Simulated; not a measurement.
# W: one candidate structure, part 2 of 2

Where does W go from the start given, Se type (P3_221, No. 154)?

DFT PBE, scalar-relativistic, plane waves, PAW. Earlier steps stand in the parts before.

**4. Coarse relaxation**

input.yaml

```yaml
crystal:
  lattice:
    - [-1.5931953007, 1.5931953007, 1.5931953007]
    - [1.5931953007, -1.5931953007, 1.5931953007]
    - [1.5931953007, 1.5931953007, -1.5931953007]
  atoms:
    - { symbol: W, position: [0.0, 0.0, 0.0] }
basis:
  ecutwfc: 420
kpoints:
  mp_grid: { grid: [8, 8, 8] }
hamiltonian:
  xc: pbe
scf:
  occupations: { method: gaussian, width: 0.1 }
  lower_state_search: "off"
output:
  forces: true
  stress: true
  eigenvalues: true
relax:
  adjacent_minimum: "off"
  f_tol: 0.04
  max_steps: 70
  cell: { stress_tol: 0.4 }
```

Output:

```text
Warning: RAYON_NUM_THREADS=1 ignored (pool sized by the plan → 1); use --threads N
Engine: dft, x86_64-unknown-linux-gnu
Pseudopotentials: kind: paw
Pseudopotential: W, paw, valence charge 14, recommended cutoff 420 eV (normal), W.paw
Functional definition: PBE
  parameter kappa = 0.804
  parameter beta = 0.06672455060314922
  exchange = pbe_x(kappa = kappa, mu = beta*pi^2/3)
  correlation = pbe_c(beta = beta)
Crystal: 1 atoms, lattice volume = 16.176 Å³
Basis set: ecut = 420 eV, 321 PW (Γ), exchange–correlation on 40×40×40 points (8 copies of the dense FFT grid, shifted against one another)
Bands: 11, of which v1, the nominal top of the filled ones, is band 7 counted from 1 (6 counted from 0)
Symmetry: 48 space group operations
Space group: Im-3m (ITA 229), of the structure as read, at distance tolerance 2.5e-5 Å
k-points: 29 of 512
Non-local potential: W, projectors of the file, l = 0: 3, l = 1: 2, l = 2: 2, l = 3: 1
PAW form: soft (Blöchl's): semilocal exchange-correlation on the pseudo side does not see the compensation charge
PAW one-centre angular grid: W, 590 points (default); XC on 64 Gauss nodes
Initial density: superposition of atomic densities (neutral atoms: chi_scale 0, normalization atom), corrected by the library's trained network
Initial wavefunctions: pseudopotential atomic-orbital guess
Functional: x = pbe(κ = 0.804, μ = 0.2195149727645171), c = pbe(β = 0.06672455060314922)
SCF iter   1: F=—  HF=-10384.824662 eV  |F-HF|=—  |Δ(HF+E_count)|=         —  Δρ=2.40e-3  dr2=2.54e-4  ethr=1.77e-3  ⟨swp⟩=5.0  Hψ=1692  notcnv=0
preconditioner: auto → none  [insulator: Δε(μ)=0.573 eV  Ē_g=8.873 eV  σ=0.100 eV  W_gap=1.00  n_scr=0 (ndim 8)  ℏωp=22.6 eV  f_vac=0.000  D(μ)=0.00/eV (n_scr^D=0)  ε∞_Penn≈7.5]
SCF iter   2: F=—  HF=-10384.824403 eV  |F-HF|=—  |Δ(HF+E_count)|=   2.58e-4  Δρ=1.19e-3  dr2=5.31e-5  ethr=1.82e-6  ⟨swp⟩=2.6  Hψ=698  notcnv=0
SCF iter   3: F=—  HF=-10384.824426 eV  |F-HF|=—  |Δ(HF+E_count)|=   2.24e-5  Δρ=1.32e-4  dr2=1.98e-6  ethr=3.80e-7  ⟨swp⟩=2.7  Hψ=483  notcnv=0
SCF iter   4: F=—  HF=-10384.824426 eV  |F-HF|=—  |Δ(HF+E_count)|=   1.82e-7  Δρ=9.74e-5  dr2=1.25e-6  ethr=1.41e-8  ⟨swp⟩=2.0  Hψ=518  notcnv=0
SCF iter   5: F=—  HF=-10384.824425 eV  |F-HF|=—  |Δ(HF+E_count)|=   4.87e-7  Δρ=4.09e-5  dr2=2.19e-7  ethr=8.90e-9  ⟨swp⟩=2.3  Hψ=480  notcnv=0
SCF iter   6: F=-10384.824425 eV  HF=-10384.824425 eV  |F-HF|=7.85e-9  |Δ(HF+E_count)|=   9.96e-8  Δρ=8.40e-6  dr2=9.36e-9  ethr=7.14e-10  ⟨swp⟩=5.4  Hψ=1451  notcnv=0
SCF 1 converged in 6 iterations: F = -10384.824425 eV  dr2 = 9.36e-9
relax step   1: F+E_penalty+E_count = -10384.82442511 eV  Δ(F+E_penalty+E_count) = +0.000e0 eV  max|allowed force component| = 0.000e0 eV/Å  Δτ_max = 0.0000 Å  P = -0.453 GPa  Ω = 16.176 Å³  (6 SCF iters, dr2 threshold 1.00e-7 eV, accepted)
Crystal: 1 atoms, lattice volume = 16.082 Å³
Initial density: handed on by an earlier stage of this run
Initial wavefunctions: those handed on with the density
iter 1 solved again at ethr=4.29e-8 eV; its pass at ethr=3.10e-3 eV (dr2=6.00e-6 eV) is discarded
SCF iter   1: F=—  HF=-10384.824208 eV  |F-HF|=—  |Δ(HF+E_count)|=         —  Δρ=2.19e-4  dr2=1.98e-6  ethr=4.29e-8  ⟨swp⟩=2.1  Hψ=2116  notcnv=0
preconditioner: auto → none  [insulator: Δε(μ)=0.572 eV  Ē_g=8.930 eV  σ=0.100 eV  W_gap=1.00  n_scr=0 (ndim 8)  ℏωp=22.7 eV  f_vac=0.000  D(μ)=0.00/eV (n_scr^D=0)  ε∞_Penn≈7.5]
SCF iter   2: F=—  HF=-10384.824208 eV  |F-HF|=—  |Δ(HF+E_count)|=   8.15e-8  Δρ=1.10e-4  dr2=4.89e-7  ethr=1.41e-8  ⟨swp⟩=1.0  Hψ=319  notcnv=0
SCF iter   3: F=-10384.824209 eV  HF=-10384.824209 eV  |F-HF|=5.89e-9  |Δ(HF+E_count)|=   5.02e-7  Δρ=9.68e-6  dr2=9.71e-9  ethr=7.14e-10  ⟨swp⟩=2.9  Hψ=1172  notcnv=0
SCF 2 converged in 3 iterations: F = -10384.824209 eV  dr2 = 9.71e-9
relax step   2: F+E_penalty+E_count = -10384.82420857 eV  Δ(F+E_penalty+E_count) = +2.165e-4 eV  max|allowed force component| = 0.000e0 eV/Å  Δτ_max = 0.0000 Å  P = +1.347 GPa  Ω = 16.082 Å³  energy of the carried Pulay correction = +4.321e-5 eV  (3 SCF iters, dr2 threshold 1.00e-7 eV, rejected (line search))
Crystal: 1 atoms, lattice volume = 16.152 Å³
iter 1 solved again at ethr=2.13e-8 eV; its pass at ethr=3.10e-3 eV (dr2=2.99e-6 eV) is discarded
SCF iter   1: F=—  HF=-10384.824475 eV  |F-HF|=—  |Δ(HF+E_count)|=         —  Δρ=1.55e-4  dr2=9.97e-7  ethr=2.13e-8  ⟨swp⟩=2.2  Hψ=2121  notcnv=0
preconditioner: auto → none  [insulator: Δε(μ)=0.572 eV  Ē_g=8.890 eV  σ=0.100 eV  W_gap=1.00  n_scr=0 (ndim 8)  ℏωp=22.6 eV  f_vac=0.000  D(μ)=0.00/eV (n_scr^D=0)  ε∞_Penn≈7.5]
SCF iter   2: F=—  HF=-10384.824470 eV  |F-HF|=—  |Δ(HF+E_count)|=   4.96e-6  Δρ=7.95e-5  dr2=2.55e-7  ethr=7.12e-9  ⟨swp⟩=1.0  Hψ=319  notcnv=0
SCF iter   3: F=—  HF=-10384.824470 eV  |F-HF|=—  |Δ(HF+E_count)|=   2.63e-7  Δρ=3.73e-6  dr2=1.25e-9  ethr=1.82e-9  ⟨swp⟩=2.1  Hψ=357  notcnv=0
SCF iter   4: F=-10384.824470 eV  HF=-10384.824470 eV  |F-HF|=1.82e-11  |Δ(HF+E_count)|=  6.02e-10  Δρ=7.21e-7  dr2=3.36e-11  ethr=4.57e-12  ⟨swp⟩=4.9  Hψ=1066  notcnv=0
SCF 3 converged in 4 iterations: F = -10384.824470 eV  dr2 = 3.36e-11
relax step   3: F+E_penalty+E_count = -10384.82446986 eV  Δ(F+E_penalty+E_count) = -4.476e-5 eV  max|allowed force component| = 0.000e0 eV/Å  Δτ_max = 0.0000 Å  P = -0.003 GPa  Ω = 16.152 Å³  energy of the carried Pulay correction = +1.090e-5 eV  (4 SCF iters, accepted)
Initial wavefunctions: pseudopotential atomic-orbital guess (no wavefunctions were taken with the density)
iter 1 solved again at ethr=3.25e-8 eV; its pass at ethr=3.10e-3 eV (dr2=4.55e-6 eV) is discarded
SCF iter   1: F=—  HF=-10384.824444 eV  |F-HF|=—  |Δ(HF+E_count)|=         —  Δρ=9.97e-6  dr2=2.44e-9  ethr=3.25e-8  ⟨swp⟩=3.0  Hψ=2624  notcnv=0
SCF iter   2: F=—  HF=-10384.824445 eV  |F-HF|=—  |Δ(HF+E_count)|=   2.62e-7  Δρ=4.75e-6  dr2=4.76e-10  ethr=4.57e-12  ⟨swp⟩=4.2  Hψ=1640  notcnv=0
SCF iter   3: F=-10384.824445 eV  HF=-10384.824445 eV  |F-HF|=1.09e-11  |Δ(HF+E_count)|=  3.04e-10  Δρ=5.15e-7  dr2=9.23e-12  ethr=3.40e-12  ⟨swp⟩=2.1  Hψ=1041  notcnv=0
SCF 4 converged in 3 iterations: F = -10384.824445 eV  dr2 = 9.23e-12
relax step   4: F+E_penalty+E_count = -10384.82444474 eV  Δ(F+E_penalty+E_count) = +2.512e-5 eV  max|allowed force component| = 0.000e0 eV/Å  Δτ_max = 0.0000 Å  P = -0.003 GPa  Ω = 16.152 Å³  stress off target by 2.79e-3 GPa  SCF on the basis re-selected at this cell (its energy is not comparable with the rows above)  (3 SCF iters)
basis re-selected at this cell: Δ(F+E_penalty+E_count) = +2.512e-5 eV, ΔP = -0.000 GPa vs the last step (what re-selecting the basis moved, of the pressure what is left beyond the Pulay correction that the steps carried, after the strain that the cell walked since its last selection, with what the two solves' SCF thresholds leave and, on support functions, any second-order correction that the steps lacked; it is no measure of the basis error at this ecutwfc). This SCF's stress stands 2.79e-3 GPa from its target on what of the cell is left free (relax.cell.stress_tol is 4.00e-1 GPa) and its largest allowed force component is 0.00e0 eV/Å (relax.f_tol is 4.00e-2 eV/Å): within both
SCF converged after 3 iterations
Free energy (F): -10384.824445 eV
Harris-Foulkes:  -10384.824445 eV  (|F-HF|=1.09e-11)
Internal energy: -10384.824443 eV  (E = F + TS)
E sigma→0 (E₀):  -10384.824444 eV
Entropy (-TS):   -0.000002 eV (-0.002 meV/atom)
Fermi energy:    21.935854 eV
--- Per-component energies (eV) ---
  E_band       = -87.821191
  E_kinetic    = 449.480724
  E_local      = -611.604673  (includes V_loc(G=0)·N_el)
  E_nonlocal   = 0.235042
  E_hartree    = 218.780735
  E_xc         = -266.826815
  E_vxc        = -238.636151  (∫ρ·V_xc dr)
  E_paw        = -8562.381835  (= ΣΔE_a)
  E_vpaw       = -124.857482  (= ΣTr[D̂ρ^β])
  E_aug_tail   = -0.000064  (compensation charges beyond the density's cutoff)
  E_ewald      = -1612.507558
  E_smearing   = -0.000002  (= −TS)
  E_closure    = -0.000000  (closes the sum)
  Σ components = -10384.824445   (vs F -10384.824445, Δ=0.00e0)
--- Forces (eV/Å), atoms counted from 1 ---
  atom   1  W      0.00000000    -0.00000000    -0.00000000
  max |Σ_I F_I| component: 2.30e-31 eV/Å
--- Stress (GPa, compression-positive) ---
       -0.002786      -0.000000      -0.000000
       -0.000000      -0.002786      -0.000000
       -0.000000       0.000000      -0.002786
  P = ⅓ Tr σ = -0.0028 GPa (-0.028 kbar)
--- Band table (eV; the first three rows and the last of 29) ---
  k-point 0: bands = ["-51.9812", "-15.6085", "-15.6085", "-15.6085", "12.6205", "20.9421", "20.9421", "20.9421", "24.3544", "24.3544", "36.6131"]
  k-point 1: bands = ["-51.9631", "-15.7985", "-15.6683", "-15.6093", "13.3354", "20.5281", "20.8020", "21.6500", "23.8323", "24.3736", "37.1303"]
  k-point 2: bands = ["-51.9193", "-16.2389", "-15.8101", "-15.6115", "15.0013", "19.6654", "20.3324", "23.6458", "23.7443", "24.5466", "36.7773"]
  k-point 28: bands = ["-51.7643", "-16.4609", "-16.4609", "-16.4609", "16.4574", "16.4574", "27.1744", "27.1744", "27.1744", "30.2427", "30.2427"]
--- Relaxed structure (3 steps of the walk, 2 accepted, 1 SCFs on fresh bases) ---
  F+E_penalty+E_count = -10384.82444474 eV   max|allowed force component| = 0.000e0 eV/Å   (the final SCF, on the basis selected at the relaxed cell)
  cell:  # Å, volume = 16.1521 Å³
    - [-1.5924141813115877, 1.5924141813115877, 1.5924141813115877]
    - [1.5924141813115877, -1.5924141813115877, 1.5924141813115877]
    - [1.5924141813115877, 1.5924141813115877, -1.5924141813115877]
  atoms:
    - { symbol: W, position: [0.0, 0.0, 0.0] }
```

Wall time 1.5 s (1 thread of an x86-64 CPU, shared host); peak memory 0.34 GiB.

Relaxation path:

| step | E - E(step 1) (eV/cell) | largest force component (eV/Å) | pressure (GPa) | volume (Å³) |
| --- | --- | --- | --- | --- |
| 1 | 0.0000 | 0.0000 | -0.45 | 16.18 |
| 2 | 0.0002 | 0.0000 | 1.35 | 16.08 |
| 3 | 0.0000 | 0.0000 | 0.00 | 16.15 |
| 4 | 0.0000 | 0.0000 | 0.00 | 16.15 |

Step 1 is the start. Step 4 repeats the geometry before it on a plane-wave basis chosen anew for that cell, so its energy need not be comparable with the rows above. The walk judges its steps with a correction for the finite basis (Pulay term) that this column leaves out, so accepted steps can climb here and lower ones be refused.

Lengths and angles in the start's conventional setting:

|  | before | after | change |
| --- | --- | --- | --- |
| a (Å) | 3.186 | 3.185 | 0.0 % |
| b (Å) | 3.186 | 3.185 | 0.0 % |
| c (Å) | 3.186 | 3.185 | 0.0 % |
| volume (Å³/atom) | 16.18 | 16.15 | -0.1 % |
| shortest distance (Å) | 2.759 | 2.758 | 0.0 % |
| space group (0.01 Å) | Im-3m | Im-3m | same |

Forces and stress were held to the start's 48 operations: a distortion of lower symmetry was not tested.

**5. The relaxation**

input.yaml

```yaml
crystal:
  lattice:
    - [-1.5924141813, 1.5924141813, 1.5924141813]
    - [1.5924141813, -1.5924141813, 1.5924141813]
    - [1.5924141813, 1.5924141813, -1.5924141813]
  atoms:
    - { symbol: W, position: [0.0, 0.0, 0.0] }
basis:
  ecutwfc: 420
kpoints:
  mp_grid: { grid: [24, 24, 24] }
hamiltonian:
  xc: pbe
scf:
  occupations: { method: gaussian, width: 0.1 }
output:
  forces: true
  stress: true
  eigenvalues: true
relax:
  adjacent_minimum: "off"
  f_tol: 0.01
  max_steps: 80
  cell: { stress_tol: 0.05 }
```

Output:

```text
Warning: RAYON_NUM_THREADS=1 ignored (pool sized by the plan → 1); use --threads N
[... 8 set-up lines as earlier in the session ...]
Crystal: 1 atoms, lattice volume = 16.152 Å³
Basis set: ecut = 420 eV, 321 PW (Γ), exchange–correlation on 40×40×40 points (8 copies of the dense FFT grid, shifted against one another)
Bands: 11, of which v1, the nominal top of the filled ones, is band 7 counted from 1 (6 counted from 0)
[... 2 set-up lines as earlier in the session ...]
k-points: 413 of 13824
[... 6 set-up lines as earlier in the session ...]
SCF iter   1: F=—  HF=-10384.825802 eV  |F-HF|=—  |Δ(HF+E_count)|=         —  Δρ=1.57e-3  dr2=1.26e-4  ethr=1.77e-3  ⟨swp⟩=5.0  Hψ=23888  notcnv=0
preconditioner: auto → none  [metal: Δε(μ)=0.010 eV  Ē_g=8.881 eV  σ=0.100 eV  W_gap=0.06  n_scr=0 (ndim 8)  ℏωp=22.6 eV  f_vac=0.000  D(μ)=0.38/eV (n_scr^D=0)]
SCF iter   2: F=—  HF=-10384.825589 eV  |F-HF|=—  |Δ(HF+E_count)|=   2.13e-4  Δρ=8.27e-4  dr2=3.40e-5  ethr=9.03e-7  ⟨swp⟩=2.2  Hψ=10325  notcnv=0
SCF iter   3: F=—  HF=-10384.825619 eV  |F-HF|=—  |Δ(HF+E_count)|=   3.02e-5  Δρ=2.07e-4  dr2=5.31e-6  ethr=2.43e-7  ⟨swp⟩=2.0  Hψ=7017  notcnv=0
SCF iter   4: F=—  HF=-10384.825617 eV  |F-HF|=—  |Δ(HF+E_count)|=   2.07e-6  Δρ=1.09e-4  dr2=1.09e-6  ethr=3.80e-8  ⟨swp⟩=2.1  Hψ=6711  notcnv=0
SCF iter   5: F=—  HF=-10384.825617 eV  |F-HF|=—  |Δ(HF+E_count)|=   3.18e-7  Δρ=6.15e-5  dr2=4.33e-7  ethr=7.75e-9  ⟨swp⟩=1.0  Hψ=4518  notcnv=0
SCF iter   6: F=-10384.825616 eV  HF=-10384.825616 eV  |F-HF|=2.07e-8  |Δ(HF+E_count)|=   1.92e-7  Δρ=1.46e-5  dr2=2.48e-8  ethr=7.14e-10  ⟨swp⟩=2.8  Hψ=17303  notcnv=0
SCF 1 converged in 6 iterations: F = -10384.825616 eV  dr2 = 2.48e-8
relax step   1: F+E_penalty+E_count = -10384.82561644 eV  Δ(F+E_penalty+E_count) = +0.000e0 eV  max|allowed force component| = 0.000e0 eV/Å  Δτ_max = 0.0000 Å  P = -0.308 GPa  Ω = 16.152 Å³  (6 SCF iters, dr2 threshold 1.00e-7 eV, accepted)
Crystal: 1 atoms, lattice volume = 16.089 Å³
[... 2 set-up lines as earlier in the session ...]
iter 1 solved again at ethr=1.68e-8 eV; its pass at ethr=3.10e-3 eV (dr2=2.35e-6 eV) is discarded
SCF iter   1: F=—  HF=-10384.825533 eV  |F-HF|=—  |Δ(HF+E_count)|=         —  Δρ=1.33e-4  dr2=6.49e-7  ethr=1.68e-8  ⟨swp⟩=2.2  Hψ=30213  notcnv=0
preconditioner: auto → none  [metal: Δε(μ)=0.014 eV  Ē_g=8.920 eV  σ=0.100 eV  W_gap=0.08  n_scr=0 (ndim 8)  ℏωp=22.7 eV  f_vac=0.000  D(μ)=0.38/eV (n_scr^D=0)]
SCF iter   2: F=—  HF=-10384.825532 eV  |F-HF|=—  |Δ(HF+E_count)|=   7.97e-7  Δρ=6.74e-5  dr2=1.58e-7  ethr=4.64e-9  ⟨swp⟩=1.9  Hψ=6896  notcnv=0
SCF iter   3: F=-10384.825532 eV  HF=-10384.825532 eV  |F-HF|=1.24e-9  |Δ(HF+E_count)|=   2.14e-7  Δρ=6.58e-6  dr2=3.50e-9  ethr=7.14e-10  ⟨swp⟩=4.6  Hψ=15800  notcnv=0
SCF 2 converged in 3 iterations: F = -10384.825532 eV  dr2 = 3.50e-9
relax step   2: F+E_penalty+E_count = -10384.82553205 eV  Δ(F+E_penalty+E_count) = +8.438e-5 eV  max|allowed force component| = 0.000e0 eV/Å  Δτ_max = 0.0000 Å  P = +0.887 GPa  Ω = 16.089 Å³  energy of the carried Pulay correction = +2.918e-5 eV  (3 SCF iters, dr2 threshold 1.00e-7 eV, rejected (line search))
Crystal: 1 atoms, lattice volume = 16.136 Å³
iter 1 solved again at ethr=1.03e-8 eV; its pass at ethr=3.10e-3 eV (dr2=1.44e-6 eV) is discarded
SCF iter   1: F=—  HF=-10384.825641 eV  |F-HF|=—  |Δ(HF+E_count)|=         —  Δρ=9.55e-5  dr2=3.67e-7  ethr=1.03e-8  ⟨swp⟩=2.2  Hψ=30042  notcnv=0
preconditioner: auto → none  [metal: Δε(μ)=0.010 eV  Ē_g=8.893 eV  σ=0.100 eV  W_gap=0.06  n_scr=0 (ndim 8)  ℏωp=22.6 eV  f_vac=0.000  D(μ)=0.38/eV (n_scr^D=0)]
SCF iter   2: F=—  HF=-10384.825640 eV  |F-HF|=—  |Δ(HF+E_count)|=   1.16e-6  Δρ=4.75e-5  dr2=8.16e-8  ethr=2.62e-9  ⟨swp⟩=2.1  Hψ=7300  notcnv=0
SCF iter   3: F=—  HF=-10384.825640 eV  |F-HF|=—  |Δ(HF+E_count)|=   1.07e-7  Δρ=5.86e-6  dr2=2.22e-9  ethr=5.83e-10  ⟨swp⟩=2.1  Hψ=5036  notcnv=0
SCF iter   4: F=—  HF=-10384.825640 eV  |F-HF|=—  |Δ(HF+E_count)|=  4.00e-10  Δρ=6.34e-7  dr2=1.60e-11  ethr=1.59e-11  ⟨swp⟩=2.3  Hψ=7459  notcnv=0
SCF iter   5: F=-10384.825640 eV  HF=-10384.825640 eV  |F-HF|=3.64e-12  |Δ(HF+E_count)|=  3.64e-12  Δρ=4.40e-8  dr2=1.16e-13  ethr=1.00e-12  ⟨swp⟩=5.1  Hψ=16205  notcnv=0
SCF 3 converged in 5 iterations: F = -10384.825640 eV  dr2 = 1.16e-13
relax step   3: F+E_penalty+E_count = -10384.82563985 eV  Δ(F+E_penalty+E_count) = -2.342e-5 eV  max|allowed force component| = 0.000e0 eV/Å  Δτ_max = 0.0000 Å  P = -0.002 GPa  Ω = 16.136 Å³  energy of the carried Pulay correction = +7.529e-6 eV  (5 SCF iters, accepted)
[... 1 set-up line as earlier in the session ...]
iter 1 solved again at ethr=3.53e-8 eV; its pass at ethr=3.10e-3 eV (dr2=4.94e-6 eV) is discarded
SCF iter   1: F=—  HF=-10384.825633 eV  |F-HF|=—  |Δ(HF+E_count)|=         —  Δρ=3.13e-6  dr2=2.43e-10  ethr=3.53e-8  ⟨swp⟩=3.0  Hψ=37052  notcnv=0
eigensolver tolerance schedule: the retry pair's looser diagonalisation over-reported the residual by 20349.98 of it (diagonalisation noise at 0.30 of the residual, at the tolerance the schedule requests for it); recorded, not acted on — ethr = c·dr2/N_el stays at c = 1.0e-1
preconditioner: auto → none  [metal: Δε(μ)=0.011 eV  Ē_g=8.892 eV  σ=0.100 eV  W_gap=0.06  n_scr=0 (ndim 8)  ℏωp=22.6 eV  f_vac=0.000  D(μ)=0.38/eV (n_scr^D=0)]
SCF iter   2: F=—  HF=-10384.825632 eV  |F-HF|=—  |Δ(HF+E_count)|=   8.40e-7  Δρ=1.40e-6  dr2=3.86e-11  ethr=1.73e-12  ⟨swp⟩=3.3  Hψ=8831  notcnv=0
SCF iter   3: F=-10384.825632 eV  HF=-10384.825632 eV  |F-HF|=1.82e-12  |Δ(HF+E_count)|=  3.27e-11  Δρ=2.75e-7  dr2=1.62e-12  ethr=1.00e-12  ⟨swp⟩=6.2  Hψ=20660  notcnv=0
SCF 4 converged in 3 iterations: F = -10384.825632 eV  dr2 = 1.62e-12
relax step   4: F+E_penalty+E_count = -10384.82563184 eV  Δ(F+E_penalty+E_count) = +8.016e-6 eV  max|allowed force component| = 0.000e0 eV/Å  Δτ_max = 0.0000 Å  P = -0.002 GPa  Ω = 16.136 Å³  stress off target by 1.95e-3 GPa  SCF on the basis re-selected at this cell (its energy is not comparable with the rows above)  (3 SCF iters)
basis re-selected at this cell: Δ(F+E_penalty+E_count) = +8.016e-6 eV, ΔP = +0.000 GPa vs the last step (what re-selecting the basis moved, of the pressure what is left beyond the Pulay correction that the steps carried, after the strain that the cell walked since its last selection, with what the two solves' SCF thresholds leave and, on support functions, any second-order correction that the steps lacked; it is no measure of the basis error at this ecutwfc). This SCF's stress stands 1.95e-3 GPa from its target on what of the cell is left free (relax.cell.stress_tol is 5.00e-2 GPa) and its largest allowed force component is 0.00e0 eV/Å (relax.f_tol is 1.00e-2 eV/Å): within both
SCF converged after 3 iterations
Free energy (F): -10384.825632 eV
Harris-Foulkes:  -10384.825632 eV  (|F-HF|=1.82e-12)
Internal energy: -10384.823733 eV  (E = F + TS)
E sigma→0 (E₀):  -10384.824682 eV
Entropy (-TS):   -0.001899 eV (-1.899 meV/atom)
Fermi energy:    22.207479 eV
--- Per-component energies (eV) ---
  E_band       = -87.532598
  E_kinetic    = 449.495338
  E_local      = -610.815251  (includes V_loc(G=0)·N_el)
  E_nonlocal   = 0.237060
  E_hartree    = 218.526868
  E_xc         = -266.832981
  E_vxc        = -238.645350  (∫ρ·V_xc dr)
  E_paw        = -8562.381995  (= ΣΔE_a)
  E_vpaw       = -124.858057  (= ΣTr[D̂ρ^β])
  E_aug_tail   = -0.000063  (compensation charges beyond the density's cutoff)
  E_ewald      = -1613.052708
  E_smearing   = -0.001899  (= −TS)
  E_closure    = -0.000000  (closes the sum)
  Σ components = -10384.825632   (vs F -10384.825632, Δ=0.00e0)
--- Forces (eV/Å), atoms counted from 1 ---
  atom   1  W      0.00000000    -0.00000000    -0.00000000
  max |Σ_I F_I| component: 6.25e-31 eV/Å
--- Stress (GPa, compression-positive) ---
       -0.001955      -0.000000      -0.000000
        0.000000      -0.001955       0.000000
        0.000000      -0.000000      -0.001955
  P = ⅓ Tr σ = -0.0020 GPa (-0.020 kbar)
--- Band table (eV; the first three rows and the last of 413) ---
  k-point 0: bands = ["-51.9605", "-15.5860", "-15.5860", "-15.5860", "12.6403", "20.9610", "20.9610", "20.9610", "24.3798", "24.3798", "36.6420"]
  k-point 1: bands = ["-51.9584", "-15.6084", "-15.5930", "-15.5861", "12.7232", "20.9106", "20.9509", "21.0408", "24.2966", "24.3805", "36.7130"]
  k-point 2: bands = ["-51.9522", "-15.6738", "-15.6135", "-15.5864", "12.9669", "20.7664", "20.9116", "21.2786", "24.0889", "24.3849", "36.9071"]
  k-point 412: bands = ["-51.7427", "-16.4411", "-16.4411", "-16.4411", "16.4742", "16.4742", "27.2016", "27.2016", "27.2016", "30.2751", "30.2751"]
--- Relaxed structure (3 steps of the walk, 2 accepted, 1 SCFs on fresh bases) ---
  F+E_penalty+E_count = -10384.82563184 eV   max|allowed force component| = 0.000e0 eV/Å   (the final SCF, on the basis selected at the relaxed cell)
  cell:  # Å, volume = 16.1357 Å³
    - [-1.5918760061701878, 1.5918760061701878, 1.5918760061701878]
    - [1.5918760061701878, -1.5918760061701878, 1.5918760061701878]
    - [1.5918760061701878, 1.5918760061701878, -1.5918760061701878]
  atoms:
    - { symbol: W, position: [0.0, 0.0, 0.0] }
```

Wall time 12 s (1 thread of an x86-64 CPU, shared host); peak memory 0.44 GiB.

Step by step:

```
step  energy from step 1 (eV/cell)  largest force component (eV/Å)  pressure (GPa)  volume (Å³)
   1                        0.0000                          0.0000           -0.31        16.15
   2                        0.0001                          0.0000            0.89        16.09
   3                        0.0000                          0.0000            0.00        16.14
   4                        0.0000                          0.0000            0.00        16.14
```

Step 1 is the start. Step 4 repeats the geometry before it on a plane-wave basis chosen anew for that cell, so its energy need not be comparable with the rows above.

Lengths and angles in the start's conventional setting:

|  | before | after | change |
| --- | --- | --- | --- |
| a (Å) | 3.185 | 3.184 | 0.0 % |
| b (Å) | 3.185 | 3.184 | 0.0 % |
| c (Å) | 3.185 | 3.184 | 0.0 % |
| volume (Å³/atom) | 16.15 | 16.14 | -0.1 % |
| shortest distance (Å) | 2.758 | 2.757 | 0.0 % |
| space group (0.01 Å) | Im-3m | Im-3m | same |

Forces and stress were held to the start's 48 operations: a distortion of lower symmetry was not tested.

**6. Results**

The summary covers parts 1 to 2. Changes of volume or cell count from the first structure of part 1.

```
           quantity                                                                      value
cell (conventional)  a = 3.184 Å, b = 3.184 Å, c = 3.184 Å, α = 90.00°, β = 90.00°, γ = 90.00°
        space group                                                            Im-3m (No. 229)
             volume                                                              16.14 Å³/atom
    gap on the mesh                                                               none (metal)
```

The structure ended in another space group than at the start: P3_221 to Im-3m. Spin-orbit coupling is left out for W. Where forces pass 15 eV/Å atoms stand far too close, the PAW spheres overlap strongly and those numbers are rough.
